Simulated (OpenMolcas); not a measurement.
# [NiCl4]2− ([NiCl4]2-), step by step

Wanted: a series of 11 runs (ROHF/ANO-RCC-MB, CASSCF(14,8)/ANO-RCC-VDZP, CASPT2[IPEA 0](14,8)/ANO-RCC-VDZP, PC-NEVPT2(14,8)/ANO-RCC-VDZP, MC-PDFT[tBLYP](14,8)/ANO-RCC-VDZP, SC-NEVPT2(14,8)/ANO-RCC-VDZP, CASPT2(14,8)/ANO-RCC-VDZP) of Cl4Ni. 

The calculation is run with OpenMolcas 26.06.

1 further run of the same task is left out (it didn't finish).

## (1) The system as given

[NiCl4]2− has 5 atoms, charge -2, and is taken as a triplet. As SMILES, `[Cl][Ni-2]([Cl])([Cl])[Cl]`. Geometry: a GFN2-xTB relaxation, a rough one for these elements and not checked as a minimum.

Bond lengths: Ni1–Cl2 2.167 Å, Ni1–Cl3 2.234 Å, Ni1–Cl4 2.167 Å, Ni1–Cl5 2.236 Å. Angles: Cl2–Ni1–Cl3 105.5°, Cl2–Ni1–Cl4 110.5°, Cl2–Ni1–Cl5 106.3°, Cl3–Ni1–Cl4 106.4°, Cl3–Ni1–Cl5 122.2°, Cl4–Ni1–Cl5 105.7°.

## (2) The energy at ROHF/ANO-RCC-MB (DKH2) (run 1)

File step1.input:

```
>>> EXPORT MOLCAS_PRINT=2
&GATEWAY
Coord
5
bohr
Ni     0.04631719    -0.08078579    -0.06971200
Cl     0.10036335    -0.14006650     4.02434186
Cl     4.07948407     0.33313982    -1.24835308
Cl    -1.90221721     3.25297455    -1.43116518
Cl    -2.32392850    -3.36526208    -1.27511160
Basis=ANO-RCC-MB
Group=NoSym
&SEWARD
&SCF
UHF
Charge=-2
Spin=3
PrOrbitals=0
&RASSCF
FileOrb=$Project.UnaOrb
Spin=3
Nactel=2 0 0
Inactive=48
Ras2=2
OutOrbitals=Canonical
OrbListing=Few
```

Command:

```console
$ export MOLCAS_MEM=1860
$ pymolcas step1.input > step1.log
```

The log of the run:

```text
--- Start Module: gateway ---
[...]
--- Stop Module: gateway /rc=_RC_ALL_IS_WELL_ ---
[...]
      Basis functions           54
[...]
--- Start Module: scf ---
[...]
       Convergence after  25 Iterations
[...]
::    Total SCF energy                              -3362.8756951481
[...]
      Total spin, S                                     1.0003669336
[...]
--- Stop Module: scf /rc=_RC_ALL_IS_WELL_ ---
[...]
--- Start Module: rasscf ---
[...]
      Number of active orbitals                  2
[...]
      Spin quantum number                      1.0
[...]
      Active orbitals                            2
[...]
      Number of CSFs                             1
[...]
      Number of root(s) required                 1
[...]
      Convergence after 14 iterations
[...]
      printout of CI-coefficients larger than  0.05 for root  1
      energy=   -3362.875410
      conf/sym  11     Coeff  Weight
             1  uu   1.00000 1.00000
      Natural orbitals and occupation numbers for root  1
      sym 1:   1.000000   1.000000
      ************************************************************************************************************************
      *                                                    Final results                                                     *
[...]
::    RASSCF root number  1 Total energy:  -3362.87541014
[...]
      Total electronic charge=   98.000000
      Total            charge=   -2.000000
[...]
      Dipole Moment (debye):
      Origin of the operator (angstrom)=    0.0028   -0.0050   -0.0043
                   X=  2.4276E-01               Y= -4.1920E-01               Z= -3.6182E-01           Total=  6.0463E-01
      Center of Charge (angstrom)
[...]
--- Stop Module: rasscf /rc=_RC_ALL_IS_WELL_ ---
[...]
```

It took 8.7 s on 1 thread of Arm Neoverse V2, shared host; peak memory 0.39 GiB.

## (3) The vertical excitations at CASSCF(14,8)/ANO-RCC-VDZP (DKH2, RICD fitting, 5 states averaged) (run 2)

File step2.input:

```
&GATEWAY
COORD
5
bohr
Ni     0.04631719    -0.08078579    -0.06971200
Cl     0.10036335    -0.14006650     4.02434186
Cl     4.07948407     0.33313982    -1.24835308
Cl    -1.90221721     3.25297455    -1.43116518
Cl    -2.32392850    -3.36526208    -1.27511160
BASIS=ANO-RCC-MB
GROUP=NoSym
&SEWARD
&RASSCF
FILEORB=$CurrDir/step1.RasOrb
ALTER=6
1 31 43
1 34 44
1 35 45
1 36 46
1 41 47
1 42 48
SPIN=3
NACTEL=14 0 0
INACTIVE=42
RAS2=8
CIROOT=5 5 1
ORBLISTING=Nothing
>>> COPY $Project.RunFile RUNFIL1
>>> COPY $Project.RasOrb INPORB
&GATEWAY
COORD
5
bohr
Ni     0.04631719    -0.08078579    -0.06971200
Cl     0.10036335    -0.14006650     4.02434186
Cl     4.07948407     0.33313982    -1.24835308
Cl    -1.90221721     3.25297455    -1.43116518
Cl    -2.32392850    -3.36526208    -1.27511160
BASIS=ANO-RCC-VDZP
GROUP=NoSym
RICD
&SEWARD
>>> COPY $Project.RunFile RUNFIL2
&EXPBAS
&RASSCF
FILEORB=$Project.ExpOrb
SPIN=3
NACTEL=14 0 0
INACTIVE=42
RAS2=8
CIROOT=5 5 1
ORBLISTING=Few
```

Command:

```console
$ export MOLCAS_MEM=1860
$ pymolcas step2.input > step2.log
```

The log of the run:

```text
--- Start Module: gateway ---
[...]
--- Stop Module: gateway /rc=_RC_ALL_IS_WELL_ ---
[...]
      Basis functions           54
[...]
      Number of active orbitals                  8
[...]
      Spin quantum number                      1.0
[...]
      Active orbitals                            8
[...]
      Number of CSFs                            28
[...]
      Number of root(s) required                 5
[...]
 ###    WARNING: Large orbital rotation.                                     ###
 ###############################################################################
      Molecular orbital  34 of symmetry 1 MO space 1  weight is    0.192160
[...]
 ###    WARNING: Large orbital rotation.                                     ###
 ###############################################################################
      Molecular orbital  47 of symmetry 1 MO space 2  weight is    0.230270
[...]
      Convergence after168 iterations
[...]
      printout of CI-coefficients larger than  0.05 for root  1
      energy=   -3362.876534
      conf/sym  11111111     Coeff  Weight
             1  222222uu   0.93027 0.86540
             7  222u222u   0.11517 0.01327
            12  22u222u2  -0.30861 0.09524
            16  2u2222u2   0.05954 0.00355
            23  22uu2222  -0.07559 0.00571
            24  2u2u2222  -0.12712 0.01616
[...]
      Natural orbitals and occupation numbers for root  1
      sym 1:   1.999341   1.980845   2.000000   1.980845   2.000000   1.999341   1.019815   1.019815
      Natural orbitals and occupation numbers for root  2
      sym 1:   1.999466   1.922263   2.000000   1.078271   1.999466   2.000000   1.922263   1.078271
      Natural orbitals and occupation numbers for root  3
      sym 1:   2.000000   1.827124   2.000000   1.173329   1.999547   1.999547   1.173329   1.827124
[...]
::    RASSCF root number  1 Total energy:  -3362.87653391
::    RASSCF root number  2 Total energy:  -3362.87122941
[...]
      Basis functions          106
[...]
--- Start Module: expbas ---
[...]
--- Stop Module: expbas /rc=_RC_ALL_IS_WELL_ ---
--- Start Module: rasscf ---
[...]
      Convergence after 23 iterations
[...]
      Natural orbitals and occupation numbers for root  2
      sym 1:   1.999923   1.913417   2.000000   1.086660   1.999923   2.000000   1.913417   1.086660
      Natural orbitals and occupation numbers for root  3
      sym 1:   2.000000   1.819846   2.000000   1.180219   1.999934   1.999934   1.180219   1.819846
      Natural orbitals and occupation numbers for root  4
      sym 1:   2.000000   2.000000   1.000119   1.999881   2.000000   2.000000   1.999881   1.000119
      Natural orbitals and occupation numbers for root  5
      sym 1:   1.999998   1.186646   1.813356   1.813356   1.999998   2.000000   1.186646   2.000000
      ************************************************************************************************************************
      *                                                    Final results                                                     *
[...]
::    RASSCF root number  2 Total energy:  -3363.01583937
::    RASSCF root number  3 Total energy:  -3363.01429089
::    RASSCF root number  4 Total energy:  -3363.00876090
::    RASSCF root number  5 Total energy:  -3363.00458219
[...]
      Total electronic charge=   98.000000
      Total            charge=   -2.000000
[...]
      Dipole Moment (debye):
      Origin of the operator (angstrom)=    0.0028   -0.0050   -0.0043
                   X=  9.1309E-02               Y= -1.5076E-01               Z= -1.3824E-01           Total=  2.2400E-01
      Center of Charge (angstrom)
[...]
--- Stop Module: rasscf /rc=_RC_ALL_IS_WELL_ ---
[...]
```

It took 44 s on 1 thread of Arm Neoverse V2, shared host; peak memory 0.39 GiB.

The roots found:

```
excited state  energy (eV)
            1        0.140
            2        0.182
            3        0.333
            4        0.446
```


## (4) The singlet: the energy at SC-NEVPT2(14,8)/ANO-RCC-VDZP (DKH2, RICD fitting, pt2 variant SC-NEVPT2) (run 8)

File step8.input:

```
&GATEWAY
  Coord
  5
  bohr
  Ni     0.04631719    -0.08078579    -0.06971200
  Cl     0.10036335    -0.14006650     4.02434186
  Cl     4.07948407     0.33313982    -1.24835308
  Cl    -1.90221721     3.25297455    -1.43116518
  Cl    -2.32392850    -3.36526208    -1.27511160
  Basis
  ANO-RCC-VDZP
  Group
  NoSym
  RICD

&SEWARD

&RASSCF
  FileOrb
  $CurrDir/step2.RasOrb
  Spin
  1
  Nactel
  14 0 0
  Inactive
  42
  Ras2
  8
  OrbListing
  Few

&CASPT2
  SC-NEVPT2
```

Command:

```console
$ export MOLCAS_MEM=1860
$ pymolcas step8.input > step8.log
```

The log of the run:

```text
--- Start Module: gateway ---
[...]
--- Stop Module: gateway /rc=_RC_ALL_IS_WELL_ ---
[...]
      Basis functions          106
[...]
--- Start Module: rasscf ---
[...]
      Number of active orbitals                  8
[...]
      Spin quantum number                      0.0
[...]
      Active orbitals                            8
[...]
      Number of CSFs                            36
[...]
      Number of root(s) required                 1
[...]
      Convergence after 27 iterations
[...]
      printout of CI-coefficients larger than  0.05 for root  1
      energy=   -3362.957541
      conf/sym  11111111     Coeff  Weight
             1  22222220   0.60604 0.36729
             5  22222202  -0.62254 0.38756
            27  22202222   0.35419 0.12545
            34  20222222  -0.34405 0.11837
      Natural orbitals and occupation numbers for root  1
      sym 1:   1.998819   1.763264   1.999985   1.749097   1.999761   1.998759   1.224888   1.265427
      ************************************************************************************************************************
      *                                                    Final results                                                     *
[...]
::    RASSCF root number  1 Total energy:  -3362.95754071
[...]
      Total electronic charge=   98.000000
      Total            charge=   -2.000000
[...]
      Dipole Moment (debye):
      Origin of the operator (angstrom)=    0.0028   -0.0050   -0.0043
                   X=  1.5163E-01               Y= -2.5503E-01               Z= -2.3130E-01           Total=  3.7621E-01
      Center of Charge (angstrom)
[...]
--- Stop Module: rasscf /rc=_RC_ALL_IS_WELL_ ---
[...]
--- Start Module: caspt2 ---
[...]
      E2 (Variational):          -1.0592727819
[...]
      E2 (Variational):          -1.0479605873
      Total energy:           -3364.0055012957
[...]
      Reference weight:           0.76158
[...]
::    SC-NEVPT2 Root  1     Total energy:  -3364.00550130
[...]
--- Stop Module: caspt2 /rc=_RC_ALL_IS_WELL_ ---
[...]
```

It took 26 s on 1 thread of Arm Neoverse V2, shared host; peak memory 0.18 GiB.

Runs 9 to 10 aren't shown in full; the table further down has their settings and results.

## (5) The vertical excitations at CASPT2(14,8)/ANO-RCC-VDZP (DKH2, RICD fitting, ipea shift 0.25 Eh, pt2 variant XDW, 5 states averaged, weight exponent 10) (run 11)

File step11.input:

```
&GATEWAY
 Coord
 5
 bohr
 Ni     0.04631719    -0.08078579    -0.06971200
 Cl     0.10036335    -0.14006650     4.02434186
 Cl     4.07948407     0.33313982    -1.24835308
 Cl    -1.90221721     3.25297455    -1.43116518
 Cl    -2.32392850    -3.36526208    -1.27511160
 Basis = ANO-RCC-VDZP
 Group = NoSym
 RICD

&SEWARD

&RASSCF
 FileOrb = $CurrDir/step2.RasOrb
 Spin = 3
 Nactel = 14 0 0
 Inactive = 42
 Ras2 = 8
 CIRoot = 5 5 1
 OrbListing = Few
 PRWF = 0.1

&CASPT2
 XMultistate = all
 DWMS = 10
 DWType = 3
 IPEA = 0.25
```

Command:

```console
$ export MOLCAS_MEM=1860
$ pymolcas step11.input > step11.log
```

The log of the run:

```text
--- Start Module: gateway ---

                                              &GATEWAY

                       available to each process: 1.9 GB of memory, 1 thread

++    Symmetry information:
      ---------------------

                    Character Table for C1

                             E
                    a        1  x, y, xy, Rz, z, xz, Ry, yz, Rx, I
--

++    Basis set information:
      ----------------------

      Basis set label: NI.ANO-RCC...5S4P2D1F.

      Electronic valence basis set:
      ------------------
      Associated Effective Charge  28.000000 au
      Associated Actual Charge     28.000000 au
      Nuclear Model: Point charge

      Shell  nPrim  nBasis  Cartesian Spherical Contaminant
         s      21       5        X
         p      15       4        X
         d      10       2                 X
         f       6       1                 X

      Basis set label: CL.ANO-RCC...4S3P1D.

[... 153 lines left out ...]
      weights                                0.200 0.200 0.200 0.200 0.200
[... 57 lines left out ...]
      printout of CI-coefficients larger than  0.10 for root  2
[... 15 lines left out ...]
      energy=   -3363.008761
[... 18 lines left out ...]
      Natural orbitals and occupation numbers for root  3
[... 29 lines left out ...]
::    RASSCF root number  1 Total energy:  -3363.02098960
[... 179 lines left out ...]
      Von Neumann Entropy (Root   2) =  1.07865
[... 424 lines left out ...]
      Dipole Moment (debye):
[... 108 lines left out ...]
      Spin density orbitals for root   2 are written to the SPDORB.2 file
[... 122 lines left out ...]
  FINAL CASPT2 RESULT:
[... 65 lines left out ...]
      Total energy:           -3364.1408479409
[... 54 lines left out ...]
  NOT CONVERGED AFTER MAX ITERATIONS.
[... 9 lines left out ...]
      Reference weight:           0.68312
[... 21 lines left out ...]
 ###############################################################################
 ###    Location: AixWr                                                      ###
 ###    File: RUNFILE                                                        ###
 ###    Premature abort while writing buffer to disk: Disk full?             ###
 ###############################################################################

--- Stop Module: caspt2 /rc=-6 ---
--- Module caspt2 spent 18 seconds ---

.########################.
.# Non-zero return code #.
.########################.

    Timing: Wall=32.55 User=29.94 System=2.46
```

It took 33 s on 1 thread of Arm Neoverse V2, shared host; peak memory 0.18 GiB.

No converged result was reached.

## (6) Overview of the runs

```
run                                                                                                                          level  integral approximation       task     partner    energy (Eh)  wall time
  1                                                                                                         ROHF/ANO-RCC-MB (DKH2)                    none     energy        base   -3362.875410      8.7 s
  2                                                              CASSCF(14,8)/ANO-RCC-VDZP (DKH2, RICD fitting, 5 states averaged)                    RICD    excited        base   -3363.020989       44 s
  3    CASSCF(14,8)/ANO-RCC-VDZP (DKH2, RICD fitting, multiplet size 3, 5 states averaged, second multiplicity 1, second roots 10)                    RICD  magnetism        base   -3363.020990       49 s
  4  CASPT2[IPEA 0](14,8)/ANO-RCC-VDZP (DKH2, RICD fitting, ipea shift 0 Eh, multiplet size 3, pt2 variant XMS, 5 states averaged)                    RICD  magnetism        base   -3364.160388    1.8 min
  5                                 PC-NEVPT2(14,8)/ANO-RCC-VDZP (DKH2, RICD fitting, pt2 variant QD-PC-NEVPT2, 5 states averaged)                    RICD    excited        base   -3364.099784       30 s
  6                                                      MC-PDFT[tBLYP](14,8)/ANO-RCC-VDZP (DKH2, RICD fitting, 5 states averaged)                    RICD    excited        base   -3367.409766       21 s
  7                                        CASPT2[IPEA 0](14,8)/ANO-RCC-VDZP (DKH2, RICD fitting, ipea shift 0 Eh, pt2 variant SS)                    RICD     energy  other spin   -3364.084839       27 s
  8                                                       SC-NEVPT2(14,8)/ANO-RCC-VDZP (DKH2, RICD fitting, pt2 variant SC-NEVPT2)                    RICD     energy  other spin   -3364.005501       26 s
  9                                        CASPT2[IPEA 0](14,8)/ANO-RCC-VDZP (DKH2, RICD fitting, ipea shift 0 Eh, pt2 variant SS)                    RICD     energy        base   -3364.150158       21 s
 10                                                       SC-NEVPT2(14,8)/ANO-RCC-VDZP (DKH2, RICD fitting, pt2 variant SC-NEVPT2)                    RICD     energy        base   -3364.098018       20 s
 11     CASPT2(14,8)/ANO-RCC-VDZP (DKH2, RICD fitting, ipea shift 0.25 Eh, pt2 variant XDW, 5 states averaged, weight exponent 10)                    RICD    excited        base  not converged       33 s
```

## (7) What came out

| quantity | value |
| --- | --- |
| run 10, SC-NEVPT2(14,8)/ANO-RCC-VDZP: total energy | -3364.09802 Eh |

In run 1 the basis is minimal, so the values are rough. All runs together took 6.5 min, the longest 1.8 min. 1 of the 11 runs did not end normally.

A small anion of this charge may not be bound in the gas phase; the finite basis can hold electrons that would leave.
